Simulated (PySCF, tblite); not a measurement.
**C2H12N2OSi3: geometry, infrared bands and NMR shifts**

Aim: predict the infrared bands and NMR shifts of C2H12N2OSi3 (`CN([SiH3])C(=O)[Si@H](N)[SiH3]`).

Programs: tblite 0.8.0 and PySCF 2.14.0, with density-fitted response routines of our own. Each step states its level of theory. These are calculated values for one molecule in the gas phase, unless marked as measured. Atoms count from 0, in the outputs and in this text.

## 1. The molecule as given

20 atoms, charge 0, multiplicity 1; geometry from: force field or distance geometry start.

Bonds of the start (Å): C0–N1 1.46, N1–Si2 1.78, N1–C3 1.43, C3–O4 1.26, C3–Si5 1.82, Si5–N6 1.75, Si5–Si7 2.26, C0–H8 1.12, C0–H9 1.14, C0–H10 1.12, Si2–H11 1.48, Si2–H12 1.47, Si2–H13 1.48, Si5–H14 1.48, N6–H15 1.02, N6–H16 1.04, Si7–H17 1.48, Si7–H18 1.45, Si7–H19 1.45.

## 2. Relaxing the molecule with GFN2-xTB

Job settings and geometry (Å):

```
{"job": {"kind": "relax", "xc": "GFN2-xTB", "basis": "xTB"}, "charge": 0, "multiplicity": 1}
C     -1.171300    -1.014800     0.896400
N     -1.274800     0.089200    -0.045800
Si    -2.858700     0.874100    -0.243800
C     -0.167100     0.575300    -0.801500
O     -0.403000     1.546100    -1.572800
Si     1.507400    -0.136600    -0.686900
N      1.596800    -1.855500    -0.362000
Si     2.615100     1.050700     0.882200
H     -0.125800    -1.244800     1.212600
H     -1.761300    -0.722100     1.823400
H     -1.655600    -1.919600     0.452900
H     -3.826700    -0.158000    -0.670900
H     -2.711500     1.950800    -1.232600
H     -3.280700     1.453000     1.055900
H      2.153400     0.103700    -1.999300
H      0.805200    -2.439500    -0.637200
H      2.069200    -2.120700     0.531100
H      1.675200     2.027600     1.471300
H      3.740600     1.764900     0.324000
H      3.068400     0.186800     1.961200
```

The run is started by

```sh
$ OMP_NUM_THREADS=1 python probes_run.py task.json out
```

One launch serves the whole session: the jobs run in the order shown.

**Question.** This job is followed by: GFN2-xTB harmonic vibrations, gas phase; GIAO PBE0/pcSseg-1 NMR shielding, non-relativistic, gas phase. Predict these results of the whole session: strongest single infrared mode (GFN2-xTB); zero-point energy (GFN2-xTB); ¹³C shifts against TMS (PBE0/pcSseg-1); ¹H shifts against TMS (PBE0/pcSseg-1, means over atoms taken as alike); ¹⁵N shifts against NH3 (PBE0/pcSseg-1); ²⁹Si shifts against TMS (PBE0/pcSseg-1); ¹⁷O shifts against H2O (PBE0/pcSseg-1); surface potential, least and greatest.

**Answer**, as computed:

| quantity | value |
| --- | --- |
| strongest single infrared mode (GFN2-xTB) | 788 cm⁻¹, 577 km/mol |
| zero-point energy (GFN2-xTB) | 84.7 kcal/mol |
| ¹³C shifts against TMS (PBE0/pcSseg-1) | 197.1, 34.0 ppm |
| ¹H shifts against TMS (PBE0/pcSseg-1, means over atoms taken as alike) | 5.47, 4.43, 3.60, 3.39, 0.17 ppm |
| ¹⁵N shifts against NH3 (PBE0/pcSseg-1) | 150.5, 9.0 ppm |
| ²⁹Si shifts against TMS (PBE0/pcSseg-1) | -40.8, -71.5, -118.2 ppm |
| ¹⁷O shifts against H2O (PBE0/pcSseg-1) | 513.8 ppm |
| surface potential, least and greatest | -1.80 V and 1.77 V |

What this shows: Relaxing lowered the energy by 0.825 eV in 183 steps; the close pair that moved most is N1–C3, from 1.426 to 1.330 Å. The lowest mode is imaginary (31i cm⁻¹), so the xTB geometry is not a minimum. The strongest single mode, at 788 cm⁻¹, has its largest shares on H17, H19 and H18 (the list is cut at 3 atoms). GFN2-xTB is a fitted tight-binding method: band positions and strengths are rough. Its intensities can rank the bands wrongly. At PBE0/pcSseg-1: Shielding is most anisotropic at O4 (span 728 ppm, paramagnetic term -580 ppm). At PBE0/pcSseg-1, counted by nearest atom on the grid, the HOMO lies on O4 54 %; C3 10 %, the LUMO on C3 21 %; Si5 16 %.

Wall time with 20 atoms in the input: PBE0/pcSseg-1 NMR shielding in PySCF, 2.6 min, on one thread of Intel Xeon at 2.5 GHz. The hosts were shared with other jobs, which can slow a run.
